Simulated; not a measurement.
# Li3B2: from a guess to a relaxed structure

Aim: relax a trial structure of Li3B2 and see where it ends.

Program: an electronic-structure code. Level of theory: DFT PBE, scalar-relativistic, plane waves, PAW. These are calculated values, not measurements.

2 further runs of the same task are left out: 1 that didn't finish, 1 set aside as unsound or not needed.

## 1. The system as given

The structure is hexagonal, space group P6/mmm (No. 191). Conventional cell: a = 3.994 Å, b = 3.994 Å, c = 3.218 Å, α = 90.00°, β = 90.00°, γ = 120.00°. Around Li (site symmetry mmm) lie 4 Li at 2.00 Å and 2 B at 2.00 Å. B (site symmetry 6/mmm) has 2 B at 1.61 Å as nearest neighbours. B (site symmetry 6/mmm) is surrounded by 2 B at 1.61 Å and 6 Li at 2.00 Å.

As a file:

```cif
data_structure
_symmetry_space_group_name_H-M 'P 1'
_symmetry_Int_Tables_number 1
_cell_length_a 3.9938
_cell_length_b 3.9938
_cell_length_c 3.2184
_cell_angle_alpha 90.000
_cell_angle_beta 90.000
_cell_angle_gamma 120.000
_cell_volume 44.46
loop_
_atom_site_label
_atom_site_type_symbol
_atom_site_fract_x
_atom_site_fract_y
_atom_site_fract_z
_atom_site_occupancy
Li1 Li 0.50000 0.00000 0.50000 1
Li2 Li 0.00000 0.50000 0.50000 1
Li3 Li 0.50000 0.50000 0.50000 1
B1 B 0.00000 0.00000 0.00000 1
B2 B 0.00000 0.00000 0.50000 1
```

A structure generator made this guess: random cell by space group and Wyckoff sites (P6/mmm, No. 191). The dimensions are guesses.

## 2. A first look at the guess

Input file input.yaml:

```yaml
crystal:
  lattice:
    - [3.99377064, 0.0, 0.0]
    - [-1.99688532, 3.45870683, 0.0]
    - [0.0, 0.0, 3.21841325]
  atoms:
    - { symbol: Li, position: [0.5, 0.0, 0.5] }
    - { symbol: Li, position: [0.0, 0.5, 0.5] }
    - { symbol: Li, position: [0.5, 0.5, 0.5] }
    - { symbol: B, position: [0.0, 0.0, 0.0] }
    - { symbol: B, position: [0.0, 0.0, 0.5] }
basis:
  ecutwfc: 420
kpoints:
  mp_grid: { grid: [6, 6, 6] }
hamiltonian:
  xc: pbe
scf:
  occupations: { method: gaussian, width: 0.1 }
  lower_state_search: "off"
output:
  forces: true
  stress: true
  eigenvalues: true
```

Run with:

```
$ dft run input.yaml --threads 1 --pin off --max-ram 2048MiB --backend cpu --events-out ev --progress --plain --runs-dir out
```

What it wrote (excerpt; [...] marks lines left out):

```text
[...]
SCF converged after 6 iterations
Free energy (F): -922.773645 eV
[...]
E sigma→0 (E₀):  -922.769242 eV
Entropy (-TS):   -0.008807 eV (-1.761 meV/atom)
Fermi energy:    6.618934 eV
[...]
--- Forces (eV/Å), atoms counted from 1 ---
  atom   1  Li     0.00000000     0.00000000     0.00000000
  atom   2  Li     0.00000000     0.00000000     0.00000000
  atom   3  Li     0.00000000    -0.00000000     0.00000000
  atom   4  B     -0.00000000    -0.00000000     0.00000000
  atom   5  B      0.00000000     0.00000000     0.00000000
[...]
--- Stress (GPa, compression-positive) ---
       41.697229       0.000000       0.000000
        0.000000      41.697229       0.000000
        0.000000       0.000000     -13.701731
  P = ⅓ Tr σ = 23.2309 GPa (232.309 kbar)
--- Band table (eV; the first three rows and the last of 28) ---
  k-point 0: bands = ["-41.1851", "-40.6615", "-40.6615", "-4.4201", "1.9263", "2.3671", "2.3671", "7.0322", "7.9265", "11.3323", "13.4681", "13.5358", "13.5358"]
[...]
```

Run time: 0.78 s. Hardware: 1 thread of Intel Xeon Platinum 8488C (Sapphire Rapids), shared host; peak memory 0.35 GiB.

The probe gives pressure 23.2 GPa, largest force 0.00 eV/Å, gap on this mesh none (metal). A cheap, loose relaxation comes first.

## 3. A loose first relaxation

Changes to input.yaml since step 2:

```diff
@@ -24 +24,6 @@
   eigenvalues: true
+relax:
+  adjacent_minimum: "off"
+  f_tol: 0.04
+  max_steps: 70
+  cell: { stress_tol: 0.4 }
```

Run with:

```
$ dft run input.yaml --threads 1 --pin off --max-ram 2048MiB --backend cpu --events-out ev --progress --plain --runs-dir out
```

What it wrote:

```text
Warning: RAYON_NUM_THREADS=1 ignored (pool sized by the plan → 1); use --threads N
Engine: dft, x86_64-unknown-linux-gnu
Pseudopotentials: kind: paw
Pseudopotential: Li, paw, valence charge 3, recommended cutoff 420 eV (normal), Li.paw
Pseudopotential: B, paw, valence charge 3, recommended cutoff 420 eV (normal), B.paw
Functional definition: PBE
  parameter kappa = 0.804
  parameter beta = 0.06672455060314922
  exchange = pbe_x(kappa = kappa, mu = beta*pi^2/3)
  correlation = pbe_c(beta = beta)
Crystal: 5 atoms, lattice volume = 44.457 Å³
Basis set: ecut = 420 eV, 899 PW (Γ), exchange–correlation on 54×54×48 points (8 copies of the dense FFT grid, shifted against one another)
Bands: 13, of which v1, the nominal top of the filled ones, is band 8 counted from 1 (7 counted from 0)
Symmetry: 24 space group operations
Space group: P6/mmm (ITA 191), of the structure as read, at distance tolerance 3.5e-5 Å
k-points: 28 of 216
Non-local potential: Li, projectors of the file, l = 0: 3, l = 1: 2, l = 2: 1
Non-local potential: B, projectors of the file, l = 0: 2, l = 1: 2, l = 2: 1
PAW form: soft (Blöchl's): semilocal exchange-correlation on the pseudo side does not see the compensation charge
PAW one-centre angular grid: Li, 110 points (default); XC on 64 Gauss nodes
PAW one-centre angular grid: B, 110 points (default); XC on 64 Gauss nodes
Initial density: superposition of atomic densities (neutral atoms: chi_scale 0, normalization atom), corrected by the library's trained network
Initial wavefunctions: pseudopotential atomic-orbital guess
Functional: x = pbe(κ = 0.804, μ = 0.2195149727645171), c = pbe(β = 0.06672455060314922)
SCF iter   1: F=—  HF=-922.779276 eV  |F-HF|=—  |Δ(HF+E_count)|=         —  Δρ=7.09e-3  dr2=2.75e-2  ethr=1.77e-3  ⟨swp⟩=5.3  Hψ=2036  notcnv=0
preconditioner: auto → none  [metal: Δε(μ)=0.042 eV  Ē_g=9.443 eV  σ=0.100 eV  W_gap=0.23  n_scr=8 (ndim 8)  ℏωp=16.7 eV  f_vac=0.000  D(μ)=2.12/eV (n_scr^D=20)  sad-step TF]
SCF iter   2: F=—  HF=-922.775850 eV  |F-HF|=—  |Δ(HF+E_count)|=   3.43e-3  Δρ=4.53e-3  dr2=1.20e-2  ethr=1.83e-4  ⟨swp⟩=1.0  Hψ=588  notcnv=0
SCF iter   3: F=—  HF=-922.773618 eV  |F-HF|=—  |Δ(HF+E_count)|=   2.23e-3  Δρ=3.73e-4  dr2=3.75e-5  ethr=8.02e-5  ⟨swp⟩=2.3  Hψ=464  notcnv=0  defer=1
SCF iter   4: F=—  HF=-922.773644 eV  |F-HF|=—  |Δ(HF+E_count)|=   2.59e-5  Δρ=6.27e-5  dr2=1.84e-6  ethr=2.50e-7  ⟨swp⟩=2.1  Hψ=445  notcnv=0  defer=1
iter 5 did not close the SCF: its close was put off for the readings that it lacked (scf_convergence_deferred on its scf_iter line)
SCF iter   5: F=-922.773645 eV  HF=-922.773645 eV  |F-HF|=2.18e-8  |Δ(HF+E_count)|=   7.35e-7  Δρ=9.26e-6  dr2=5.35e-8  ethr=1.23e-8  ⟨swp⟩=2.0  Hψ=457  notcnv=0  defer=1
SCF iter   6: F=-922.773645 eV  HF=-922.773645 eV  |F-HF|=1.15e-10  |Δ(HF+E_count)|=  4.01e-10  Δρ=8.49e-7  dr2=2.16e-10  ethr=3.57e-10  ⟨swp⟩=5.0  Hψ=1582  notcnv=0
SCF 1 converged in 6 iterations: F = -922.773645 eV  dr2 = 2.16e-10
relax step   1: F+E_penalty+E_count = -922.77364515 eV  Δ(F+E_penalty+E_count) = +0.000e0 eV  max|allowed force component| = 3.445e-30 eV/Å  Δτ_max = 0.0000 Å  P = +23.231 GPa  Ω = 44.457 Å³  (6 SCF iters, dr2 threshold 1.00e-7 eV, accepted)
Crystal: 5 atoms, lattice volume = 47.922 Å³
Basis set: ecut = 420 eV, 917 PW (Γ), exchange–correlation on 54×54×48 points (8 copies of the dense FFT grid, shifted against one another)
Initial density: handed on by an earlier stage of this run
Initial wavefunctions: those handed on with the density
iter 1 solved again at ethr=2.06e-3 eV; its pass at ethr=3.10e-3 eV (dr2=3.09e-1 eV) is discarded
SCF iter   1: F=—  HF=-923.861033 eV  |F-HF|=—  |Δ(HF+E_count)|=         —  Δρ=1.89e-2  dr2=3.11e-1  ethr=2.06e-3  ⟨swp⟩=1.0  Hψ=2504  notcnv=0
preconditioner: auto → none  [insulator: Δε(μ)=0.166 eV  Ē_g=9.236 eV  σ=0.100 eV  W_gap=0.61  n_scr=8 (ndim 8)  ℏωp=16.1 eV  f_vac=0.000  D(μ)=0.94/eV (n_scr^D=6)  ε∞_Penn≈4.0]
SCF iter   2: F=—  HF=-923.784398 eV  |F-HF|=—  |Δ(HF+E_count)|=   7.66e-2  Δρ=6.46e-3  dr2=2.10e-2  ethr=2.06e-3  ⟨swp⟩=2.0  Hψ=634  notcnv=0
SCF iter   3: F=—  HF=-923.779165 eV  |F-HF|=—  |Δ(HF+E_count)|=   5.23e-3  Δρ=2.94e-3  dr2=3.79e-3  ethr=1.40e-4  ⟨swp⟩=2.0  Hψ=580  notcnv=0
SCF iter   4: F=—  HF=-923.779043 eV  |F-HF|=—  |Δ(HF+E_count)|=   1.21e-4  Δρ=6.89e-4  dr2=3.64e-4  ethr=2.53e-5  ⟨swp⟩=2.0  Hψ=444  notcnv=0
SCF iter   5: F=—  HF=-923.778927 eV  |F-HF|=—  |Δ(HF+E_count)|=   1.16e-4  Δρ=1.36e-4  dr2=1.47e-5  ethr=2.43e-6  ⟨swp⟩=2.1  Hψ=455  notcnv=0
SCF iter   6: F=—  HF=-923.778925 eV  |F-HF|=—  |Δ(HF+E_count)|=   2.18e-6  Δρ=4.30e-5  dr2=1.21e-6  ethr=9.79e-8  ⟨swp⟩=2.1  Hψ=454  notcnv=0
SCF iter   7: F=-923.778925 eV  HF=-923.778925 eV  |F-HF|=2.21e-8  |Δ(HF+E_count)|=   2.42e-7  Δρ=1.08e-5  dr2=8.98e-8  ethr=3.33e-9  ⟨swp⟩=6.6  Hψ=1687  notcnv=0
SCF 2 converged in 7 iterations: F = -923.778925 eV  dr2 = 8.98e-8
relax step   2: F+E_penalty+E_count = -923.77892534 eV  Δ(F+E_penalty+E_count) = -1.005e0 eV  max|allowed force component| = 4.602e-31 eV/Å  Δτ_max = 0.0000 Å  P = +15.857 GPa  Ω = 47.922 Å³  energy of the carried Pulay correction = -2.220e-3 eV  (7 SCF iters, dr2 threshold 5.00e-7 eV, accepted)
Crystal: 5 atoms, lattice volume = 51.473 Å³
Basis set: ecut = 420 eV, 989 PW (Γ), exchange–correlation on 54×54×48 points (8 copies of the dense FFT grid, shifted against one another)
iter 1 solved again at ethr=5.67e-4 eV; its pass at ethr=3.10e-3 eV (dr2=8.50e-2 eV) is discarded
SCF iter   1: F=—  HF=-924.446440 eV  |F-HF|=—  |Δ(HF+E_count)|=         —  Δρ=9.89e-3  dr2=8.56e-2  ethr=5.67e-4  ⟨swp⟩=1.0  Hψ=2665  notcnv=0
preconditioner: auto → none  [metal: Δε(μ)=0.091 eV  Ē_g=9.088 eV  σ=0.100 eV  W_gap=0.48  n_scr=8 (ndim 8)  ℏωp=15.5 eV  f_vac=0.000  D(μ)=0.95/eV (n_scr^D=6)]
SCF iter   2: F=—  HF=-924.421529 eV  |F-HF|=—  |Δ(HF+E_count)|=   2.49e-2  Δρ=3.16e-3  dr2=6.30e-3  ethr=5.67e-4  ⟨swp⟩=2.5  Hψ=514  notcnv=0
SCF iter   3: F=—  HF=-924.419525 eV  |F-HF|=—  |Δ(HF+E_count)|=   2.00e-3  Δρ=5.73e-4  dr2=9.01e-5  ethr=4.20e-5  ⟨swp⟩=2.1  Hψ=453  notcnv=0
SCF iter   4: F=—  HF=-924.419467 eV  |F-HF|=—  |Δ(HF+E_count)|=   5.79e-5  Δρ=4.74e-5  dr2=4.67e-7  ethr=6.01e-7  ⟨swp⟩=2.3  Hψ=513  notcnv=0
iter 5 did not close the SCF: its close was put off for the readings that it lacked (scf_convergence_deferred on its scf_iter line)
SCF iter   5: F=-924.419468 eV  HF=-924.419468 eV  |F-HF|=4.94e-9  |Δ(HF+E_count)|=   2.71e-7  Δρ=6.78e-6  dr2=2.34e-8  ethr=3.11e-9  ⟨swp⟩=2.2  Hψ=548  notcnv=0
SCF iter   6: F=-924.419468 eV  HF=-924.419468 eV  |F-HF|=3.61e-10  |Δ(HF+E_count)|=   1.09e-8  Δρ=5.60e-7  dr2=2.77e-10  ethr=1.56e-10  ⟨swp⟩=2.8  Hψ=1485  notcnv=0
SCF 3 converged in 6 iterations: F = -924.419468 eV  dr2 = 2.77e-10
relax step   3: F+E_penalty+E_count = -924.41946772 eV  Δ(F+E_penalty+E_count) = -6.405e-1 eV  max|allowed force component| = 1.420e-30 eV/Å  Δτ_max = 0.0000 Å  P = +11.449 GPa  Ω = 51.473 Å³  energy of the carried Pulay correction = -4.315e-3 eV  (6 SCF iters, dr2 threshold 5.00e-7 eV, accepted)
[... 12 lines left out ...]
relax step   4: F+E_penalty+E_count = -924.75568193 eV  Δ(F+E_penalty+E_count) = -3.362e-1 eV  max|allowed force component| = 4.944e-30 eV/Å  Δτ_max = 0.0000 Å  P = +5.161 GPa  Ω = 56.577 Å³  energy of the carried Pulay correction = -7.225e-3 eV  (6 SCF iters, dr2 threshold 5.00e-7 eV, accepted)
[... 11 lines left out ...]
relax step   5: F+E_penalty+E_count = -924.88337137 eV  Δ(F+E_penalty+E_count) = -1.277e-1 eV  max|allowed force component| = 1.551e-30 eV/Å  Δτ_max = 0.0000 Å  P = +1.109 GPa  Ω = 61.576 Å³  energy of the carried Pulay correction = -9.781e-3 eV  (6 SCF iters, dr2 threshold 5.00e-7 eV, accepted)
[... 12 lines left out ...]
relax step   6: F+E_penalty+E_count = -924.89157458 eV  Δ(F+E_penalty+E_count) = -8.203e-3 eV  max|allowed force component| = 1.841e-30 eV/Å  Δτ_max = 0.0000 Å  P = +0.097 GPa  Ω = 63.293 Å³  energy of the carried Pulay correction = -1.060e-2 eV  (6 SCF iters, dr2 threshold 5.00e-7 eV, accepted)
[... 12 lines left out ...]
relax step   7: F+E_penalty+E_count = -924.95290918 eV  Δ(F+E_penalty+E_count) = -6.133e-2 eV  max|allowed force component| = 1.814e-30 eV/Å  Δτ_max = 0.0000 Å  P = +0.861 GPa  Ω = 63.293 Å³  stress off target by 1.23e0 GPa  SCF on the basis re-selected at this cell (its energy is not comparable with the rows above)  (6 SCF iters)
[... 11 lines left out ...]
relax step   8: F+E_penalty+E_count = -924.95843714 eV  Δ(F+E_penalty+E_count) = -5.528e-3 eV  max|allowed force component| = 1.012e-29 eV/Å  Δτ_max = 0.0000 Å  P = +0.063 GPa  Ω = 64.955 Å³  energy of the carried Pulay correction = -8.114e-4 eV  (5 SCF iters, dr2 threshold 5.00e-7 eV, accepted)
iter 1 solved again at ethr=1.66e-8 eV; its pass at ethr=3.10e-3 eV (dr2=2.49e-6 eV) is discarded
SCF iter   1: F=—  HF=-924.959193 eV  |F-HF|=—  |Δ(HF+E_count)|=         —  Δρ=9.35e-5  dr2=2.67e-7  ethr=1.66e-8  ⟨swp⟩=3.8  Hψ=2927  notcnv=0
preconditioner: auto → none  [insulator: Δε(μ)=0.256 eV  Ē_g=8.190 eV  σ=0.100 eV  W_gap=0.78  n_scr=8 (ndim 8)  ℏωp=13.8 eV  f_vac=0.000  D(μ)=1.05/eV (n_scr^D=6)  ε∞_Penn≈3.8]
SCF iter   2: F=—  HF=-924.959221 eV  |F-HF|=—  |Δ(HF+E_count)|=   2.80e-5  Δρ=4.72e-5  dr2=7.62e-8  ethr=1.78e-9  ⟨swp⟩=2.5  Hψ=494  notcnv=0
SCF iter   3: F=—  HF=-924.959231 eV  |F-HF|=—  |Δ(HF+E_count)|=   9.92e-6  Δρ=1.15e-5  dr2=3.98e-8  ethr=5.08e-10  ⟨swp⟩=2.0  Hψ=496  notcnv=0
SCF iter   4: F=-924.959231 eV  HF=-924.959231 eV  |F-HF|=2.01e-10  |Δ(HF+E_count)|=   5.38e-7  Δρ=7.48e-7  dr2=2.65e-10  ethr=2.13e-11  ⟨swp⟩=4.1  Hψ=1717  notcnv=0
SCF 9 converged in 4 iterations: F = -924.959231 eV  dr2 = 2.65e-10
relax step   9: F+E_penalty+E_count = -924.95923125 eV  Δ(F+E_penalty+E_count) = -7.941e-4 eV  max|allowed force component| = 4.602e-30 eV/Å  Δτ_max = 0.0000 Å  P = +0.062 GPa  Ω = 64.955 Å³  stress off target by 6.31e-2 GPa  SCF on the basis re-selected at this cell (its energy is not comparable with the rows above)  (4 SCF iters)
basis re-selected at this cell: Δ(F+E_penalty+E_count) = -7.941e-4 eV, ΔP = -0.000 GPa vs the last step (what re-selecting the basis moved, of the pressure what is left beyond the Pulay correction that the steps carried, after the strain that the cell walked since its last selection, with what the two solves' SCF thresholds leave and, on support functions, any second-order correction that the steps lacked; it is no measure of the basis error at this ecutwfc). This SCF's stress stands 6.31e-2 GPa from its target on what of the cell is left free (relax.cell.stress_tol is 4.00e-1 GPa) and its largest allowed force component is 4.60e-30 eV/Å (relax.f_tol is 4.00e-2 eV/Å): within both
SCF converged after 4 iterations
Free energy (F): -924.959231 eV
Harris-Foulkes:  -924.959231 eV  (|F-HF|=2.01e-10)
Internal energy: -924.953971 eV  (E = F + TS)
E sigma→0 (E₀):  -924.956601 eV
Entropy (-TS):   -0.005260 eV (-1.052 meV/atom)
Fermi energy:    3.583308 eV
--- Per-component energies (eV) ---
  E_band       = -267.732848
  E_kinetic    = 158.691496
  E_local      = -472.911411  (includes V_loc(G=0)·N_el)
  E_nonlocal   = -74.888603
  E_hartree    = 139.825719
  E_xc         = -94.214964
  E_vxc        = -114.747336  (∫ρ·V_xc dr)
  E_paw        = -220.418308  (= ΣΔE_a)
  E_vpaw       = -43.528463  (= ΣTr[D̂ρ^β])
  E_aug_tail   = 0.000006  (compensation charges beyond the density's cutoff)
  E_ewald      = -361.037905
  E_smearing   = -0.005260  (= −TS)
  E_closure    = -0.000000  (closes the sum)
  Σ components = -924.959231   (vs F -924.959231, Δ=0.00e0)
--- Forces (eV/Å), atoms counted from 1 ---
  atom   1  Li    -0.00000000     0.00000000     0.00000000
  atom   2  Li    -0.00000000    -0.00000000     0.00000000
  atom   3  Li     0.00000000     0.00000000     0.00000000
  atom   4  B     -0.00000000     0.00000000     0.00000000
  atom   5  B     -0.00000000    -0.00000000     0.00000000
  max |Σ_I F_I| component: 3.29e-30 eV/Å
--- Stress (GPa, compression-positive) ---
        0.062109       0.000000      -0.000000
        0.000000       0.062109       0.000000
       -0.000000       0.000000       0.063102
  P = ⅓ Tr σ = 0.0624 GPa (0.624 kbar)
--- Band table (eV; the first three rows and the last of 28) ---
  k-point 0: bands = ["-43.3756", "-43.2825", "-43.2825", "-6.3896", "0.0102", "0.0616", "0.0616", "2.9609", "3.7316", "8.1400", "8.1400", "9.7401", "11.6587"]
  k-point 1: bands = ["-43.3743", "-43.2815", "-43.2815", "-6.1090", "-0.7339", "0.4615", "0.4615", "3.1510", "4.0807", "8.2569", "8.2569", "9.0227", "9.7308"]
  k-point 2: bands = ["-43.3717", "-43.2795", "-43.2795", "-5.2834", "-2.3305", "1.6392", "1.6392", "3.6473", "5.0120", "6.5707", "6.5707", "7.5135", "8.5247"]
  k-point 27: bands = ["-43.3245", "-43.3245", "-43.2787", "-4.0001", "-3.6910", "2.4045", "2.4045", "2.9701", "2.9701", "7.1018", "7.1018", "8.1888", "8.1888"]
--- Relaxed structure (7 steps of the walk, 7 accepted, 2 SCFs on fresh bases) ---
  F+E_penalty+E_count = -924.95923125 eV   max|allowed force component| = 4.602e-30 eV/Å   (the final SCF, on the basis selected at the relaxed cell)
  cell:  # Å, volume = 64.9551 Å³
    - [4.887069883214131, -5.790122191907091e-34, 0.0]
    - [-2.4435349416070653, 4.232326668933287, 0.0]
    - [0.0, 0.0, 3.140406082373704]
  atoms:
    - { symbol: Li, position: [0.49999999999999994, 1.2543294444898279e-35, 0.5] }
    - { symbol: Li, position: [2.7755575615628914e-17, 0.5, 0.5] }
    - { symbol: Li, position: [0.5, 0.5, 0.5] }
    - { symbol: B, position: [6.520960488864469e-34, 7.97550513837463e-37, 0.0] }
    - { symbol: B, position: [-3.1712315899350282e-34, 5.5466013007787175e-36, 0.5] }
```

It took 9.2 s on 1 thread of Intel Xeon Platinum 8488C (Sapphire Rapids), shared host; peak memory 0.38 GiB.

Relaxation path:

| step | E - E(step 1) (eV/cell) | largest force component (eV/Å) | pressure (GPa) | volume (Å³) |
| --- | --- | --- | --- | --- |
| 1 | 0.0000 | 0.0000 | 23.23 | 44.46 |
| 2 | -1.0053 | 0.0000 | 15.86 | 47.92 |
| 3 | -1.6458 | 0.0000 | 11.45 | 51.47 |
| 4 | -1.9820 | 0.0000 | 5.16 | 56.58 |
| 5 | -2.1097 | 0.0000 | 1.11 | 61.58 |
| 6 | -2.1179 | 0.0000 | 0.10 | 63.29 |
| 7 | -2.1793 | 0.0000 | 0.86 | 63.29 |
| 8 | -2.1848 | 0.0000 | 0.06 | 64.96 |
| 9 | -2.1856 | 0.0000 | 0.06 | 64.96 |

Step 1 is the start. Steps 7, 9 each repeat the geometry before them on a plane-wave basis chosen anew, so the energy can jump there without any move.

|  | before | after | change |
| --- | --- | --- | --- |
| a (Å) | 3.994 | 4.887 | +22.4 % |
| b (Å) | 3.994 | 4.887 | +22.4 % |
| c (Å) | 3.218 | 3.140 | -2.4 % |
| volume (Å³/atom) | 8.89 | 12.99 | +46.1 % |
| shortest distance (Å) | 1.609 | 1.570 | -2.4 % |
| space group (0.01 Å) | P6/mmm | P6/mmm | same |

Forces and stress were held to the start's 24 operations: a distortion of lower symmetry was not tested.

[end of part 1 of 2]
